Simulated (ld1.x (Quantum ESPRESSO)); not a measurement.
# Pseudopotential generation for Rb: TM, LDA (PW92)

Aim: build the potential from the settings below, then test how well it stands in for the atom: other configurations, scattering, ghost states and the plane-wave cutoff that it needs.

The numbers are computed with ld1.x (Quantum ESPRESSO) 7.5 (LDA (PW92), scalar-relativistic, spin-unpolarised reference atom).

### 1 The design

Typed settings, in words:

```json
{
  "element": "rubidium (Rb, Z = 37)",
  "type": "norm-conserving Troullier–Martins (Kleinman–Bylander form)",
  "frozen core": "[Kr]",
  "valence charge": "1",
  "reference configuration": "4d0.5 5s0.5 5p0",
  "partial waves": "5s (bound): rc 3.30 bohr; 5p (bound, empty): rc 4.20 bohr; 4d (bound): rc 4.20 bohr",
  "local potential": "the d channel",
  "core correction": "a·sin(br)/r model core inside 3.15 bohr"
}
```

The nodes and maxima of the atom's own shells, from an earlier all-electron run, set the scale for the radii.

All-electron outer shells of the reference configuration (LDA (PW92), scalar-relativistic, ld1.x):

```json
{"shell": "4s", "level (eV)": "-32.67", "outermost node (bohr)": "0.62", "outermost maximum (bohr)": "1.25"}
{"shell": "4p", "level (eV)": "-16.73", "outermost node (bohr)": "0.64", "outermost maximum (bohr)": "1.42"}
{"shell": "5s", "level (eV)": "-2.75", "outermost node (bohr)": "1.78", "outermost maximum (bohr)": "4.16"}
{"shell": "5p", "level (eV)": "-1.14", "outermost node (bohr)": "2.19", "outermost maximum (bohr)": "6.14"}
{"shell": "4d", "level (eV)": "-0.43", "outermost node (bohr)": "0.70", "outermost maximum (bohr)": "6.14"}
```

### 2 The generation run

Input file Rb.in:

```
 &input
   title='Rb', zed=37., rel=1, dft='PW', iswitch=3,
   config='[Kr] 4d0.5 5s0.5 5p0',
   nld=3, rlderiv=4.55, eminld=-2.0, emaxld=5.0, deld=0.02
 /
 &inputp
   pseudotype=2, tm=.true., lloc=2,
   nlcc=.true., rcore=3.15,
   file_pseudopw='Rb.UPF', file_wfcaegen='ae.wfc', file_wfcncgen='nc.wfc', file_beta='beta', file_chi='chi'
 /
3
5S  1  0   0.50   0.00  3.30  3.30  0.0
5P  2  1   0.00   0.00  4.20  4.20  0.0
4D  3  2   0.50   0.00  4.20  4.20  0.0
 &test
   configts(1)='4d0.5 5s0.5 5p0'
 /
```

On the command line:

```sh
$ ld1.x < Rb.in > Rb.out
```

What the program wrote to Rb.out (without the banner and most projector matrices):

```text
     Program LD1 v.7.5
     --------------------------- All-electron run ----------------------------

     Rb
     scalar relativistic calculation

     atomic number is 37.00
     dft =PW   lsd =0 sic =0 latt =0  beta=0.20 tr2=1.0E-14
     Exchange-correlation= PW
                           (   1   4   0   0   0   0   0)
     mesh =1219 r(mesh) = 100.89517 a.u. xmin = -7.00 dx = 0.01250
     1 Ry =  13.60569312 eV, c = 137.03599908

     n l     nl                  e(Ry)          e(Ha)          e(eV)
     1 0     1S 1( 2.00)     -1103.2754      -551.6377    -15010.8271
     2 0     2S 1( 2.00)      -147.4532       -73.7266     -2006.2027
     2 1     2P 1( 6.00)      -130.8402       -65.4201     -1780.1719
     3 0     3S 1( 2.00)       -21.8822       -10.9411      -297.7224
     3 1     3P 1( 6.00)       -16.5550        -8.2775      -225.2425
     4 0     4S 1( 2.00)        -2.4015        -1.2008       -32.6744
     4 1     4P 1( 6.00)        -1.2296        -0.6148       -16.7302
     3 2     3D 1(10.00)        -7.7126        -3.8563      -104.9355
     4 2     4D 1( 0.50)        -0.0318        -0.0159        -0.4331
     5 0     5S 1( 0.50)        -0.2022        -0.1011        -2.7514
     5 1     5P 1( 0.00)        -0.0839        -0.0420        -1.1418

     final scf error:  3.2E-16 reached in  26 iterations

     Etot =   -5955.206748 Ry,   -2977.603374 Ha,  -81024.715495 eV

     Ekin =    6097.109734 Ry,    3048.554867 Ha,   82955.403972 eV
     Encl =  -14357.519503 Ry,   -7178.759752 Ha, -195344.004369 eV
     Eh   =    2499.293083 Ry,    1249.646541 Ha,   34004.614710 eV
     Exc  =    -194.090061 Ry,     -97.045030 Ha,   -2640.729808 eV

     normalization and overlap integrals

     s(1S/1S) =  1.000000  <r> =   0.0403  <r2> =    0.0022  r(max) =   0.0264
     s(2S/2S) =  1.000000  <r> =   0.1781  <r2> =    0.0374  r(max) =   0.1498
     s(2P/2P) =  1.000000  <r> =   0.1552  <r2> =    0.0295  r(max) =   0.1196
     s(3S/3S) =  1.000000  <r> =   0.5116  <r2> =    0.3008  r(max) =   0.4500
     s(3P/3P) =  1.000000  <r> =   0.5195  <r2> =    0.3156  r(max) =   0.4444
     s(4S/4S) =  1.000000  <r> =   1.4527  <r2> =    2.4107  r(max) =   1.2543
     s(4P/4P) =  1.000000  <r> =   1.7259  <r2> =    3.4658  r(max) =   1.4213
     s(3D/3D) =  1.000000  <r> =   0.5257  <r2> =    0.3388  r(max) =   0.3922
     s(4D/4D) =  1.000000  <r> =   8.3828  <r2> =   91.4937  r(max) =   6.1354
     s(5S/5S) =  1.000000  <r> =   5.0503  <r2> =   29.4418  r(max) =   4.1644
     s(5P/5P) =  1.000000  <r> =   7.5566  <r2> =   66.3422  r(max) =   6.1354

     ------------------------ End of All-electron run ------------------------

     --------------------- Generating NC pseudopotential ---------------------

      Generating local pot.: lloc=2, matching radius rcloc =   4.2000

      Computing core charge for nlcc:

       r > 3.16 : true rho core
       r < 3.16 : rho core = a sin(br)/r    a=   0.38  b=   0.87

      Integrated core pseudo-charge :   1.71

      Wfc   5S  rcut= 3.284  Using Troullier-Martins method

      Wfc   5P  rcut= 4.217  Using Troullier-Martins method

     ------------------- End of pseudopotential generation -------------------

     [... the all-electron block is printed once more ...]


     Computing logarithmic derivative in   4.57383
     Computing logarithmic derivative in   4.57383
     Computing the partial wave expansion
     R is outside the sphere for l=    0 j= 0.00
     R is outside the sphere for l=    1 j= 0.00
       no projector for channel:   2

     ---------------------- Testing the pseudopotential ----------------------

     Rb
     scalar relativistic calculation

     atomic number is 37.00   valence charge is  1.00
     dft =PW   lsd =0 sic =0 latt =0  beta=0.20 tr2=1.0E-14
     mesh =1219 r(mesh) = 100.89517 xmin = -7.00 dx = 0.01250

     n l     nl             e AE (Ry)        e PS (Ry)    De AE-PS (Ry)
     3 2     4D   1( 0.50)       -0.03184       -0.03194        0.00011
     1 0     5S   1( 0.50)       -0.20222       -0.20222       -0.00000
     2 1     5P   1( 0.00)       -0.08392       -0.08392       -0.00000

     eps = 2.3E-15  iter = 10

     Etot =   -5955.206748 Ry,   -2977.603374 Ha,  -81024.715495 eV
     Etotps =    -0.908509 Ry,      -0.454254 Ha,     -12.360891 eV

     Ekin =       0.199921 Ry,       0.099960 Ha,       2.720061 eV
     Encl =      -0.453339 Ry,      -0.226669 Ha,      -6.167989 eV
     Ehrt =       0.139300 Ry,       0.069650 Ha,       1.895272 eV
     Ecxc =      -0.868480 Ry,      -0.434240 Ha,     -11.816274 eV
     (Ecc =      -0.678868 Ry,      -0.339434 Ha,      -9.236472 eV)
     Epseu=       0.074089 Ry,       0.037045 Ha,       1.008039 eV

     ---------------------- End of pseudopotential test ----------------------
```

It took 1.4 s on 1 thread of Neoverse-V1, shared host. (Generation and the later configuration tests together.)

Partial waves on a coarse radial grid (AE all-electron, PS pseudo):

```tsv
r (bohr)	5p AE	5p PS	5s AE	5s PS
0.210	0.0169	0.0014	0.0016	0.0147
0.420	0.0742	0.0054	0.1200	0.0297
0.630	0.0005	0.0120	-0.0201	0.0453
0.840	-0.0819	0.0207	-0.1593	0.0618
1.050	-0.1307	0.0313	-0.2148	0.0798
1.260	-0.1442	0.0434	-0.1962	0.0996
1.470	-0.1314	0.0566	-0.1315	0.1221
1.680	-0.1019	0.0705	-0.0448	0.1482
1.890	-0.0629	0.0852	0.0477	0.1787
2.100	-0.0195	0.1006	0.1364	0.2145
2.310	0.0250	0.1168	0.2162	0.2555
2.520	0.0686	0.1344	0.2850	0.3004
2.730	0.1100	0.1535	0.3421	0.3461
2.940	0.1485	0.1745	0.3880	0.3885
3.150	0.1838	0.1974	0.4236	0.4236
3.360	0.2159	0.2217	0.4500	0.4500
3.570	0.2447	0.2465	0.4685	0.4685
3.780	0.2703	0.2707	0.4802	0.4802
3.990	0.2930	0.2930	0.4860	0.4860
4.200	0.3128	0.3128	0.4870	0.4870
4.410	0.3299	0.3299	0.4839	0.4839
4.620	0.3445	0.3445	0.4774	0.4774
4.830	0.3567	0.3567	0.4681	0.4681
5.040	0.3667	0.3667	0.4565	0.4565
5.250	0.3745	0.3745	0.4431	0.4431
5.460	0.3805	0.3805	0.4283	0.4283
```

### 3 Transferability test

Input file Rb.test.in:

```
 &input
   title='Rb', zed=37., rel=1, dft='PW', iswitch=2,
   config='[Kr] 4d0.5 5s0.5 5p0'
 /
 &test
   file_pseudo='Rb.UPF', nconf=7,
   configts(1)='4d0.5 5s0.5 5p0',
   configts(2)='4d0 5s1 5p0',
   configts(3)='4d0 5s0.5 5p0',
   configts(4)='4d0 5s0 5p1',
   configts(5)='4d1 5s0 5p0',
   configts(6)='4d0.5 5s0.5 5p0', lsdts(6)=1,
   configts(7)='4d0 5s1 5p0', lsdts(7)=1
 /
```

On the command line:

```sh
$ ld1.x < Rb.test.in > Rb.test.out
```

Rb.test.out, the pseudopotential blocks:

```text
     ---------------------- Testing the pseudopotential ----------------------

     Rb
     scalar relativistic calculation

     atomic number is 37.00   valence charge is  1.00
     dft =PW   lsd =0 sic =0 latt =0  beta=0.20 tr2=1.0E-14
     mesh =1219 r(mesh) = 100.89517 xmin = -7.00 dx = 0.01250

     n l     nl             e AE (Ry)        e PS (Ry)    De AE-PS (Ry)
     3 2     4D   1( 0.50)       -0.03184       -0.03194        0.00011
     1 0     5S   1( 0.50)       -0.20222       -0.20222       -0.00000
     2 1     5P   1( 0.00)       -0.08392       -0.08392       -0.00000

     eps = 2.3E-15  iter = 10

     Etot =   -5955.206748 Ry,   -2977.603374 Ha,  -81024.715494 eV
     Etotps =    -0.908509 Ry,      -0.454254 Ha,     -12.360891 eV

     Ekin =       0.199921 Ry,       0.099960 Ha,       2.720061 eV
     Encl =      -0.453339 Ry,      -0.226669 Ha,      -6.167989 eV
     Ehrt =       0.139300 Ry,       0.069650 Ha,       1.895272 eV
     Ecxc =      -0.868480 Ry,      -0.434240 Ha,     -11.816274 eV
     (Ecc =      -0.678868 Ry,      -0.339434 Ha,      -9.236472 eV)
     Epseu=       0.074089 Ry,       0.037045 Ha,       1.008039 eV

     ---------------------- End of pseudopotential test ----------------------

     ---------------------- Testing the pseudopotential ----------------------

     Rb
     [...]
     n l     nl             e AE (Ry)        e PS (Ry)    De AE-PS (Ry)
     3 2     4D   1( 0.00)       -0.00187       -0.00116       -0.00071
     1 0     5S   1( 1.00)       -0.17367       -0.17232       -0.00135
     2 1     5P   1( 0.00)       -0.05769       -0.05718       -0.00051

     eps = 1.9E-16  iter =  7

     Etot =   -5955.291706 Ry,   -2977.645853 Ha,  -81025.871407 eV
     Etotps =    -0.993260 Ry,      -0.496630 Ha,     -13.513988 eV
     dEtot_ae =      -0.084958 Ry
     dEtot_ps =      -0.084751 Ry,   Delta E=      -0.000207 Ry

     [...]
     ---------------------- End of pseudopotential test ----------------------

     ---------------------- Testing the pseudopotential ----------------------

     Rb
     [...]
     n l     nl             e AE (Ry)        e PS (Ry)    De AE-PS (Ry)
     3 2     4D   1( 0.00)       -0.13013       -0.12987       -0.00026
     1 0     5S   1( 0.50)       -0.31521       -0.31510       -0.00011
     2 1     5P   1( 0.00)       -0.17059       -0.17052       -0.00007

     eps = 7.9E-15  iter =  6

     Etot =   -5955.169869 Ry,   -2977.584934 Ha,  -81024.213730 eV
     Etotps =    -0.871813 Ry,      -0.435906 Ha,     -11.861614 eV
     dEtot_ae =       0.036879 Ry
     dEtot_ps =       0.036696 Ry,   Delta E=       0.000183 Ry

     [...]
     ---------------------- End of pseudopotential test ----------------------

     ---------------------- Testing the pseudopotential ----------------------

     Rb
     [...]
     n l     nl             e AE (Ry)        e PS (Ry)    De AE-PS (Ry)
     3 2     4D   1( 0.00)       -0.05006       -0.04979       -0.00027
     1 0     5S   1( 0.00)       -0.22379       -0.22366       -0.00013
     2 1     5P   1( 1.00)       -0.10070       -0.10010       -0.00060

     eps = 5.4E-16  iter =  7

     Etot =   -5955.172783 Ry,   -2977.586392 Ha,  -81024.253382 eV
     Etotps =    -0.874364 Ry,      -0.437182 Ha,     -11.896329 eV
     dEtot_ae =       0.033965 Ry
     dEtot_ps =       0.034145 Ry,   Delta E=      -0.000180 Ry

     [...]
     ---------------------- End of pseudopotential test ----------------------

     ---------------------- Testing the pseudopotential ----------------------

     Rb
     [...]
     n l     nl             e AE (Ry)        e PS (Ry)    De AE-PS (Ry)
     3 2     4D   1( 1.00)       -0.04655       -0.04639       -0.00016
     1 0     5S   1( 0.00)       -0.21658       -0.21638       -0.00020
     2 1     5P   1( 0.00)       -0.09735       -0.09703       -0.00032

     eps = 9.0E-15  iter = 14

     Etot =   -5955.121581 Ry,   -2977.560790 Ha,  -81023.556734 eV
     Etotps =    -0.823354 Ry,      -0.411677 Ha,     -11.202300 eV
     dEtot_ae =       0.085167 Ry
     dEtot_ps =       0.085155 Ry,   Delta E=       0.000012 Ry

     [...]
     ---------------------- End of pseudopotential test ----------------------

     ---------------------- Testing the pseudopotential ----------------------

     Rb
     [...]
     n l     nl             e AE (Ry)        e PS (Ry)    De AE-PS (Ry)
     3 2     4D   1( 0.50)       -0.03529       -0.03510       -0.00018
     1 0     5S   1( 0.50)       -0.21019       -0.20959       -0.00060
     2 1     5P   1( 0.00)       -0.08951       -0.08915       -0.00036
     3 2     4D   2( 0.00)       -0.01478       -0.01468       -0.00011
     1 0     5S   2( 0.00)       -0.17507       -0.17432       -0.00075
     2 1     5P   2( 0.00)       -0.06276       -0.06237       -0.00039

     eps = 5.2E-15  iter = 15

     Etot =   -5955.213283 Ry,   -2977.606642 Ha,  -81024.804416 eV
     Etotps =    -0.915110 Ry,      -0.457555 Ha,     -12.450701 eV
     dEtot_ae =      -0.006536 Ry
     dEtot_ps =      -0.006601 Ry,   Delta E=       0.000065 Ry

     [...]
     ---------------------- End of pseudopotential test ----------------------

     ---------------------- Testing the pseudopotential ----------------------

     Rb
     [...]
     n l     nl             e AE (Ry)        e PS (Ry)    De AE-PS (Ry)
     3 2     4D   1( 0.00)       -0.00818       -0.00738       -0.00080
     1 0     5S   1( 1.00)       -0.18716       -0.18550       -0.00166
     2 1     5P   1( 0.00)       -0.06603       -0.06547       -0.00056
     3 2     4D   2( 0.00)        0.00000        0.00000        0.00000
     1 0     5S   2( 0.00)       -0.14601       -0.14453       -0.00148
     2 1     5P   2( 0.00)       -0.03748       -0.03688       -0.00060

     eps = 6.4E-16  iter =  8

     Etot =   -5955.301295 Ry,   -2977.650648 Ha,  -81026.001878 eV
     Etotps =    -1.002811 Ry,      -0.501406 Ha,     -13.643943 eV
     dEtot_ae =      -0.094547 Ry
     dEtot_ps =      -0.094303 Ry,   Delta E=      -0.000245 Ry

     [...]
     ---------------------- End of pseudopotential test ----------------------
```

The tests as a table, with energies relative to 4d0.5 5s0.5 5p0. Spin-polarised rows fill open shells by Hund's rule and count from the unpolarised reference.

```csv
valence configuration,charge,ΔE all-electron (eV),error AE − PS (meV)
4d0 5s1 5p0,0,-1.156,-2.8
4d0 5s0.5 5p0,+0.5,0.502,+2.5
4d0 5s0 5p1,0,0.462,-2.4
4d1 5s0 5p0,0,1.159,+0.2
4d0.5 5s0.5 5p0 (spin-polarised),0,-0.089,+0.9
4d0 5s1 5p0 (spin-polarised),0,-1.286,-3.3
```

### 4 Does it scatter like the atom?

Taken from the files of the generation run. The phase is arctan(r·u′/u) with u = r·R, unwrapped, with energies in Ry. A pole is an energy at which the radial function vanishes at the test radius. The pseudo phase is shifted by a multiple of π to meet the all-electron one at the reference energy. Levels narrower than the energy grid can be missing from the poles. The last column is the largest difference on the grid between −1 and +1 Ry.

| channel | radius (bohr) | reference (Ry) | poles AE | poles PS | window around the reference with phases within 0.05 rad (Ry) | largest difference near zero (rad) |
| --- | --- | --- | --- | --- | --- | --- |
| s | 4.57 | -0.20 | 0.40, 3.15 | -0.41, 0.42, 2.91 | -0.4 to 1.2 | 3.138 |
| p | 4.57 | -0.08 | -1.23, 0.92, 3.79 | 0.28, 1.21, 3.92 | -1.1 to 0.0 | 3.051 |
| d | 4.57 | -0.03 | 0.28, 2.03 | 0.29, 2.35 | below 0.6 | 0.342 |

Phases (rad) along the scan:

```tsv
E (Ry)	s AE	s PS	p AE	p PS
-2.00	1.401	4.541	1.404	-1.735
-1.52	1.367	4.508	1.369	-1.762
-1.04	1.303	4.442	-1.784	-1.808
-0.56	1.092	4.221	-1.901	-1.912
-0.08	-1.018	-1.014	-2.414	-2.414
0.40	-1.570	-1.561	-4.419	-6.518
0.88	-1.730	-1.713	-4.702	-7.753
1.36	-2.086	-2.001	-4.830	-7.888
1.84	-4.206	-4.135	-5.061	-8.007
2.32	-4.575	-4.585	-7.076	-8.451
2.80	-4.671	-4.694	-7.685	-10.678
3.28	-4.726	-4.774	-7.795	-10.904
3.76	-4.777	-4.937	-7.851	-10.977
4.24	-4.853	-7.257	-7.897	-11.029
4.72	-5.093	-7.732	-7.954	-11.088
```

### 5 Plane-wave convergence, by spherical Bessel functions

This step uses the generator's waves and projectors in a separate script. Basis: spherical Bessel functions vanishing at 20 bohr, q² up to the cutoff; potential fixed at the reference.

All-electron valence levels (Ry): 5s -0.2022, 5p -0.0839, 4d -0.0318. The lowest levels of each channel (Ry) by cutoff; the last column sums, over occupied levels, occupation times the distance from the level at 400 Ry. A positive value at high cutoff is not a bound level.

```tsv
cutoff (Ry)	s #1	s #2	p #1	d #1	f #1	Σ f·Δε (mRy)
6	-0.3104	-0.2010	-0.0834	-0.0264	0.0509	2.3
8	-0.4063	-0.2020	-0.0834	-0.0295	0.0509	0.3
10	-0.4107	-0.2020	-0.0834	-0.0298	0.0509	0.1
12	-0.4111	-0.2021	-0.0835	-0.0298	0.0509	0.1
400	-0.4127	-0.2022	-0.0835	-0.0299	0.0509	0.0
```

The sum stays within 10 mRy from 6 Ry or less and within 1 mRy from 8 Ry. The sum leaves out empty levels, which can need more. Ghost test: ghost state, bound below the all-electron valence or empty levels of the same l: s at -5.6 eV.

### 6 Outcome

| quantity | value |
| --- | --- |
| cutoffs for 10 and 1 mRy, occupied levels | 6 Ry or less and 8 Ry |
| bound ghosts | s at -5.62 eV |
| largest test error (AE − PS), unpolarised tests | -2.8 meV, for 4d0 5s1 5p0 |
| largest phase difference near zero energy, channels read | 3.138 rad |

It has a bound ghost (s), a state that the atom doesn't have, and that rules the file out. Atomic tests can pass in spite of a ghost, since they solve only for the levels asked. It counts as soft on the atom at that tolerance, with 6 Ry or less needed at the looser tolerance. Of the channels read, s scatters worst near zero energy, by up to 3.14 rad. A step near π is an extra or missing state, not a misfit of shape. The pseudo curves have poles with no partner nearby in the atom's: s at -0.41 Ry, p at 0.28 Ry. At positive energy that is a spurious or a displaced resonance. These are tests on the free atom; a crystal test is still owed.
